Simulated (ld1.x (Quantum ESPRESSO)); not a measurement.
# Be: generating and testing a TM potential

Do these settings give a usable potential? It is generated, then checked for transferability, scattering, ghosts and hardness.

The numbers are computed with ld1.x (Quantum ESPRESSO) 7.5 (PBEsol, scalar-relativistic, spin-unpolarised reference atom).

### 1 The design

The settings as typed:

- element: beryllium (Be, Z = 4)
- type: norm-conserving Troullier–Martins (Kleinman–Bylander form)
- frozen core: none
- valence charge: 4
- reference configuration: 1s2 2s2 2p0
- partial waves: 1s (bound): rc 0.30 bohr; 2p (bound, empty): rc 2.90 bohr
- occupied shells without a wave: 2s
- local potential: the p channel
- core correction: not asked for

The nodes and maxima of the atom's own shells, from an earlier all-electron run, set the scale for the radii.

All-electron outer shells of the reference configuration (PBEsol, scalar-relativistic, ld1.x):

```tsv
shell	level (eV)	outermost node (bohr)	outermost maximum (bohr)
1s	-105.45	–	0.27
2s	-5.54	0.60	2.04
2p	-1.97	–	2.31
```

### 2 Generation

The input, Be.in:

```
 &input
   title='Be', zed=4., rel=1, dft='PBESOL', iswitch=3,
   config='[He] 2s2 2p0',
   nld=2, rlderiv=3.15, eminld=-10.0, emaxld=5.0, deld=0.04
 /
 &inputp
   pseudotype=2, tm=.true., lloc=1,
   nlcc=.false.,
   file_pseudopw='Be.UPF', file_wfcaegen='ae.wfc', file_wfcncgen='nc.wfc', file_beta='beta', file_chi='chi'
 /
2
1S  1  0   2.00   0.00  0.30  0.30  0.0
2P  2  1   0.00   0.00  2.90  2.90  0.0
 &test
   configts(1)='1s2 2s2 2p0'
 /
```

The run is started by

```
$ ld1.x < Be.in > Be.out
```

Output in Be.out (without the banner and most projector matrices):

```text
     Program LD1 v.7.5
     --------------------------- All-electron run ----------------------------

     Be
     scalar relativistic calculation

     atomic number is  4.00
     dft =PBESOL   lsd =0 sic =0 latt =0  beta=0.20 tr2=1.0E-14
     Exchange-correlation= PBESOL
                           (   1   4  10   8   0   0   0)
     mesh =1041 r(mesh) = 100.85720 a.u. xmin = -7.00 dx = 0.01250
     1 Ry =  13.60569312 eV, c = 137.03599908

     n l     nl                  e(Ry)          e(Ha)          e(eV)
     1 0     1S 1( 2.00)        -7.7507        -3.8754      -105.4541
     2 0     2S 1( 2.00)        -0.4074        -0.2037        -5.5432
     2 1     2P 1( 0.00)        -0.1447        -0.0723        -1.9683

     final scf error:  1.3E-15 reached in  21 iterations

     Etot =     -29.070470 Ry,     -14.535235 Ha,    -395.523897 eV

     Ekin =      28.910303 Ry,      14.455152 Ha,     393.344715 eV
     Encl =     -67.039560 Ry,     -33.519780 Ha,    -912.119683 eV
     Eh   =      14.283620 Ry,       7.141810 Ha,     194.338551 eV
     Exc  =      -5.224833 Ry,      -2.612417 Ha,     -71.087479 eV

     normalization and overlap integrals

     s(1S/1S) =  1.000000  <r> =   0.4221  <r2> =    0.2430  r(max) =   0.2661
     s(2S/2S) =  1.000000  <r> =   2.6150  <r2> =    8.2082  r(max) =   2.0415
     s(2P/2P) =  1.000000  <r> =   3.2244  <r2> =   13.2688  r(max) =   2.3134

     ------------------------ End of All-electron run ------------------------

     --------------------- Generating NC pseudopotential ---------------------

      Generating local pot.: lloc=1, matching radius rcloc =   2.9000

      Wfc   1S  rcut= 0.298  Using Troullier-Martins method

       Warning: n=1, l=0 expected 0 nodes, found 1
       Setting wfc to zero for this iteration
       (This warning will only be printed once per wavefunction)

     ------------------- End of pseudopotential generation -------------------

     [... the all-electron block is printed once more ...]


     Computing logarithmic derivative in   3.14236
     Computing logarithmic derivative in   3.14236
     Computing the partial wave expansion
     R is outside the sphere for l=    0 j= 0.00
       no projector for channel:   1

     ---------------------- Testing the pseudopotential ----------------------

     Be
     scalar relativistic calculation

     atomic number is  4.00   valence charge is  4.00
     dft =PBESOL   lsd =0 sic =0 latt =0  beta=0.20 tr2=1.0E-14
     mesh =1041 r(mesh) = 100.85720 xmin = -7.00 dx = 0.01250

     n l     nl             e AE (Ry)        e PS (Ry)    De AE-PS (Ry)
     1 0     1S   1( 2.00)       -7.75073       -7.75150        0.00077
     2 0     2S   1( 2.00)       -0.40742       -0.45422        0.04680  !
     2 1     2P   1( 0.00)       -0.14467       -0.14467        0.00000

     eps = 5.9E-16  iter = 12

     Etot =     -29.070470 Ry,     -14.535235 Ha,    -395.523897 eV
     Etotps =   -29.411087 Ry,     -14.705544 Ha,    -400.158226 eV

     Ekin =      28.303213 Ry,      14.151607 Ha,     385.084835 eV
     Encl =     -31.565370 Ry,     -15.782685 Ha,    -429.468736 eV
     Ehrt =      14.540474 Ry,       7.270237 Ha,     197.833224 eV
     Ecxc =      -5.256844 Ry,      -2.628422 Ha,     -71.523010 eV
     Epseu=     -35.432560 Ry,     -17.716280 Ha,    -482.084539 eV

     ---------------------- End of pseudopotential test ----------------------
```

Run time: 0.91 s. Hardware: 1 thread of Neoverse-V1, shared host. This counts the later configuration tests of the new file too.

Partial waves on a coarse radial grid (AE all-electron, PS pseudo):

| r (bohr) | 1s AE | 1s PS |
| --- | --- | --- |
| 0.145 | 1.1953 | 1.2148 |
| 0.290 | 1.3792 | 1.3792 |
| 0.435 | 1.2171 | 1.2171 |
| 0.580 | 0.9686 | 0.9686 |
| 0.725 | 0.7307 | 0.7307 |
| 0.870 | 0.5340 | 0.5340 |
| 1.015 | 0.3822 | 0.3822 |
| 1.160 | 0.2702 | 0.2702 |
| 1.305 | 0.1895 | 0.1895 |
| 1.450 | 0.1320 | 0.1320 |
| 1.595 | 0.0914 | 0.0914 |
| 1.740 | 0.0630 | 0.0630 |
| 1.885 | 0.0433 | 0.0433 |
| 2.030 | 0.0296 | 0.0296 |
| 2.175 | 0.0202 | 0.0202 |
| 2.320 | 0.0138 | 0.0138 |
| 2.465 | 0.0094 | 0.0094 |
| 2.610 | 0.0064 | 0.0064 |
| 2.755 | 0.0043 | 0.0043 |
| 2.900 | 0.0029 | 0.0029 |
| 3.045 | 0.0020 | 0.0020 |
| 3.190 | 0.0013 | 0.0013 |
| 3.335 | 0.0009 | 0.0009 |
| 3.480 | 0.0006 | 0.0006 |
| 3.625 | 0.0004 | 0.0004 |
| 3.770 | 0.0003 | 0.0003 |

### 3 Transferability test

The input, Be.test.in:

```
 &input
   title='Be', zed=4., rel=1, dft='PBESOL', iswitch=2,
   config='[He] 2s2 2p0'
 /
 &test
   file_pseudo='Be.UPF', nconf=8,
   configts(1)='1s2 2s2 2p0',
   configts(2)='1s2 2s1 2p0',
   configts(3)='1s2 2s0 2p0',
   configts(4)='1s2 2s1.5 2p0',
   configts(5)='1s2 2s0 2p2',
   configts(6)='1s2 2s0 2p1',
   configts(7)='1s1 2s2 2p0',
   configts(8)='1s2 2s1 2p1'
 /
```

The run is started by

```
$ ld1.x < Be.test.in > Be.test.out
```

Be.test.out, the pseudopotential blocks, each with the warnings that came before it:

```text
     Warning: n=1, l=0 expected 0 nodes, found 1
     ---------------------- Testing the pseudopotential ----------------------

     Be
     scalar relativistic calculation

     atomic number is  4.00   valence charge is  4.00
     dft =PBESOL   lsd =0 sic =0 latt =0  beta=0.20 tr2=1.0E-14
     mesh =1041 r(mesh) = 100.85720 xmin = -7.00 dx = 0.01250

     n l     nl             e AE (Ry)        e PS (Ry)    De AE-PS (Ry)
     1 0     1S   1( 2.00)       -7.75073       -7.75150        0.00077
     2 0     2S   1( 2.00)       -0.40742       -0.45422        0.04680  !
     2 1     2P   1( 0.00)       -0.14467       -0.14467        0.00000

     eps = 1.1E-16  iter = 12

     Etot =     -29.070470 Ry,     -14.535235 Ha,    -395.523897 eV
     Etotps =   -29.411087 Ry,     -14.705544 Ha,    -400.158226 eV

     Ekin =      28.303213 Ry,      14.151607 Ha,     385.084834 eV
     Encl =     -31.565370 Ry,     -15.782685 Ha,    -429.468736 eV
     Ehrt =      14.540474 Ry,       7.270237 Ha,     197.833224 eV
     Ecxc =      -5.256844 Ry,      -2.628422 Ha,     -71.523010 eV
     Epseu=     -35.432560 Ry,     -17.716280 Ha,    -482.084538 eV

     ---------------------- End of pseudopotential test ----------------------

     ---------------------- Testing the pseudopotential ----------------------

     Be
     [...]
     n l     nl             e AE (Ry)        e PS (Ry)    De AE-PS (Ry)
     1 0     1S   1( 2.00)       -8.59722       -8.65080        0.05358  !
     2 0     2S   1( 1.00)       -0.99787       -1.08090        0.08303  !
     2 1     2P   1( 0.00)       -0.70944       -0.72592        0.01648  !

     eps = 4.4E-15  iter = 11

     Etot =     -28.375343 Ry,     -14.187671 Ha,    -386.066204 eV
     Etotps =   -28.650976 Ry,     -14.325488 Ha,    -389.816385 eV
     dEtot_ae =       0.695128 Ry
     dEtot_ps =       0.760111 Ry,   Delta E=      -0.064984 Ry

     [...]
     ---------------------- End of pseudopotential test ----------------------

     ---------------------- Testing the pseudopotential ----------------------

     Be
     [...]
     n l     nl             e AE (Ry)        e PS (Ry)    De AE-PS (Ry)
     1 0     1S   1( 2.00)       -9.65710       -9.75241        0.09530  !
     2 0     2S   1( 0.00)       -1.52086       -1.63581        0.11495  !
     2 1     2P   1( 0.00)       -1.25823       -1.27029        0.01206  !

     eps = 4.9E-15  iter =  7

     Etot =     -27.072517 Ry,     -13.536259 Ha,    -368.340363 eV
     Etotps =   -27.249904 Ry,     -13.624952 Ha,    -370.753836 eV
     dEtot_ae =       1.997953 Ry
     dEtot_ps =       2.161183 Ry,   Delta E=      -0.163230 Ry

     [...]
     ---------------------- End of pseudopotential test ----------------------

     ---------------------- Testing the pseudopotential ----------------------

     Be
     [...]
     n l     nl             e AE (Ry)        e PS (Ry)    De AE-PS (Ry)
     1 0     1S   1( 2.00)       -8.14391       -8.17123        0.02732  !
     2 0     2S   1( 1.50)       -0.69132       -0.75633        0.06500  !
     2 1     2P   1( 0.00)       -0.41076       -0.41929        0.00853  !

     eps = 2.5E-16  iter = 12

     Etot =     -28.796960 Ry,     -14.398480 Ha,    -391.802605 eV
     Etotps =   -29.109641 Ry,     -14.554821 Ha,    -396.056849 eV
     dEtot_ae =       0.273510 Ry
     dEtot_ps =       0.301446 Ry,   Delta E=      -0.027936 Ry

     [...]
     ---------------------- End of pseudopotential test ----------------------

     ---------------------- Testing the pseudopotential ----------------------

     Be
     [...]
     n l     nl             e AE (Ry)        e PS (Ry)    De AE-PS (Ry)
     1 0     1S   1( 2.00)       -7.94643       -8.04675        0.10033  !
     2 0     2S   1( 0.00)       -0.48015       -0.55689        0.07675  !
     2 1     2P   1( 2.00)       -0.21388       -0.23528        0.02140  !

     eps = 5.6E-15  iter = 20

     Etot =     -28.540426 Ry,     -14.270213 Ha,    -388.312281 eV
     Etotps =   -28.778200 Ry,     -14.389100 Ha,    -391.547363 eV
     dEtot_ae =       0.530044 Ry
     dEtot_ps =       0.632887 Ry,   Delta E=      -0.102843 Ry

     [...]
     ---------------------- End of pseudopotential test ----------------------

     ---------------------- Testing the pseudopotential ----------------------

     Be
     [...]
     n l     nl             e AE (Ry)        e PS (Ry)    De AE-PS (Ry)
     1 0     1S   1( 2.00)       -8.63860       -8.76004        0.12144  !
     2 0     2S   1( 0.00)       -1.00310       -1.10609        0.10299  !
     2 1     2P   1( 1.00)       -0.71740       -0.75259        0.03519  !

     eps = 5.7E-15  iter = 20

     Etot =     -28.088202 Ry,     -14.044101 Ha,    -382.159458 eV
     Etotps =   -28.296630 Ry,     -14.148315 Ha,    -384.995265 eV
     dEtot_ae =       0.982268 Ry
     dEtot_ps =       1.114457 Ry,   Delta E=      -0.132189 Ry

     [...]
     ---------------------- End of pseudopotential test ----------------------

     ---------------------- Testing the pseudopotential ----------------------

     Be
     [...]
     n l     nl             e AE (Ry)        e PS (Ry)    De AE-PS (Ry)
     1 0     1S   1( 1.00)      -11.04260      -11.14962        0.10701  !
     2 0     2S   1( 2.00)       -1.31584       -1.40709        0.09124  !
     2 1     2P   1( 0.00)       -1.02508       -0.98864       -0.03644  !

     eps = 6.0E-15  iter = 22

     Etot =     -19.709055 Ry,      -9.854528 Ha,    -268.155354 eV
     Etotps =   -19.997702 Ry,      -9.998851 Ha,    -272.082594 eV
     dEtot_ae =       9.361415 Ry
     dEtot_ps =       9.413385 Ry,   Delta E=      -0.051970 Ry

     [...]
     ---------------------- End of pseudopotential test ----------------------

     ---------------------- Testing the pseudopotential ----------------------

     Be
     [...]
     n l     nl             e AE (Ry)        e PS (Ry)    De AE-PS (Ry)
     1 0     1S   1( 2.00)       -7.85583       -7.90769        0.05186  !
     2 0     2S   1( 1.00)       -0.44872       -0.51250        0.06377  !
     2 1     2P   1( 1.00)       -0.18343       -0.19560        0.01217  !

     eps = 3.7E-15  iter = 12

     Etot =     -28.806316 Ry,     -14.403158 Ha,    -391.929901 eV
     Etotps =   -29.097632 Ry,     -14.548816 Ha,    -395.893455 eV
     dEtot_ae =       0.264154 Ry
     dEtot_ps =       0.313455 Ry,   Delta E=      -0.049301 Ry

     [...]
     ---------------------- End of pseudopotential test ----------------------
```

The tests as a table, with energies relative to 1s2 2s2 2p0.

```csv
valence configuration,charge,ΔE all-electron (eV),error AE − PS (meV)
1s2 2s1 2p0,+1,9.458,-884
1s2 2s0 2p0,+2,27.184,-2221
1s2 2s1.5 2p0,+0.5,3.721,-380
1s2 2s0 2p2,0,7.212,-1399
1s2 2s0 2p1,+1,13.364,-1799
1s1 2s2 2p0,+1,127.369,-707
1s2 2s1 2p1,0,3.594,-671
```

### 4 Scattering by logarithmic derivatives

Taken from the files of the generation run. The phase is arctan(r·u′/u) with u = r·R, unwrapped, with energies in Ry. A pole is an energy at which the radial function vanishes at the test radius. The pseudo phase is shifted by a multiple of π to meet the all-electron one at the reference energy. Levels narrower than the energy grid can be missing from the poles. The last column is the largest difference on the grid between −1 and +1 Ry.

```tsv
channel	radius (bohr)	reference (Ry)	poles AE	poles PS	window around the reference with phases within 0.05 rad (Ry)	largest difference near zero (rad)
s	3.14	-7.75	0.14, 4.19	0.02, 4.34	below -0.8	0.220
p	3.14	-0.14	0.42, 3.71	0.44, 4.26	below 1.1	0.021
```

Phases (rad) along the scan:

| E (Ry) | s AE | s PS | p AE | p PS |
| --- | --- | --- | --- | --- |
| -10.00 | 1.468 | 1.468 | 1.469 | 1.469 |
| -9.52 | 1.465 | 1.465 | 1.466 | 1.466 |
| -9.04 | 1.462 | 1.462 | 1.464 | 1.464 |
| -8.56 | 1.459 | 1.459 | 1.460 | 1.461 |
| -8.08 | 1.455 | 1.456 | 1.457 | 1.457 |
| -7.60 | 1.452 | 1.452 | 1.454 | 1.454 |
| -7.12 | 1.447 | 1.447 | 1.450 | 1.450 |
| -6.64 | 1.443 | 1.443 | 1.445 | 1.445 |
| -6.16 | 1.437 | 1.437 | 1.440 | 1.440 |
| -5.68 | 1.431 | 1.431 | 1.434 | 1.435 |
| -5.20 | 1.424 | 1.424 | 1.428 | 1.428 |
| -4.72 | 1.416 | 1.416 | 1.420 | 1.421 |
| -4.24 | 1.406 | 1.406 | 1.411 | 1.412 |
| -3.76 | 1.394 | 1.395 | 1.401 | 1.401 |
| -3.28 | 1.379 | 1.379 | 1.388 | 1.388 |
| -2.80 | 1.359 | 1.360 | 1.371 | 1.371 |
| -2.32 | 1.331 | 1.332 | 1.349 | 1.349 |
| -1.84 | 1.287 | 1.287 | 1.316 | 1.317 |
| -1.36 | 1.202 | 1.200 | 1.262 | 1.264 |
| -0.88 | 0.936 | 0.900 | 1.150 | 1.152 |
| -0.40 | -0.870 | -1.084 | 0.691 | 0.695 |
| 0.08 | -1.543 | -1.597 | -1.249 | -1.245 |
| 0.56 | -1.714 | -1.754 | -1.640 | -1.627 |
| 1.04 | -1.870 | -1.920 | -1.838 | -1.799 |
| 1.52 | -2.216 | -2.325 | -2.257 | -2.061 |
| 2.00 | -3.564 | -3.671 | -3.857 | -3.090 |
| 2.48 | -4.346 | -4.345 | -4.444 | -4.245 |
| 2.96 | -4.543 | -4.533 | -4.600 | -4.510 |
| 3.44 | -4.632 | -4.621 | -4.679 | -4.616 |
| 3.92 | -4.687 | -4.676 | -4.736 | -4.678 |
| 4.40 | -4.731 | -4.717 | -4.788 | -4.725 |
| 4.88 | -4.771 | -4.753 | -4.853 | -4.768 |

### 5 Plane-wave convergence, by spherical Bessel functions

A separate test, outside the generator: the pseudo-atom's Hamiltonian at the reference potential is diagonalised in spherical Bessel functions j_l(qr) that vanish at 20 bohr, with q² up to the cutoff.

Even at 400 Ry an occupied level stays 72 mRy from its reference, so no cutoffs are read. The ghost test is not conclusive.

### 6 Results

```
                                                quantity                       value
                                                 cutoffs              not determined
                                            bound ghosts              not determined
                       largest miss of a reference level                637 meV (2s)
                            largest test error (AE − PS)  -2221 meV, for 1s2 2s0 2p0
largest phase difference near zero energy, channels read                   0.220 rad
```

What this shows: Already in the reference configuration the 2s level is off by 637 meV; it has no partial wave or projector of its own. The worst unpolarised test, 1s2 2s0 2p0, is off by 2221 meV on 27.2 eV; by total energies transferability rates as poor. Even at 400 Ry an occupied level stays 72 mRy from its reference, so no cutoffs are read. Ghosts could not be judged. Of the channels read, s scatters worst near zero energy, by up to 0.22 rad.
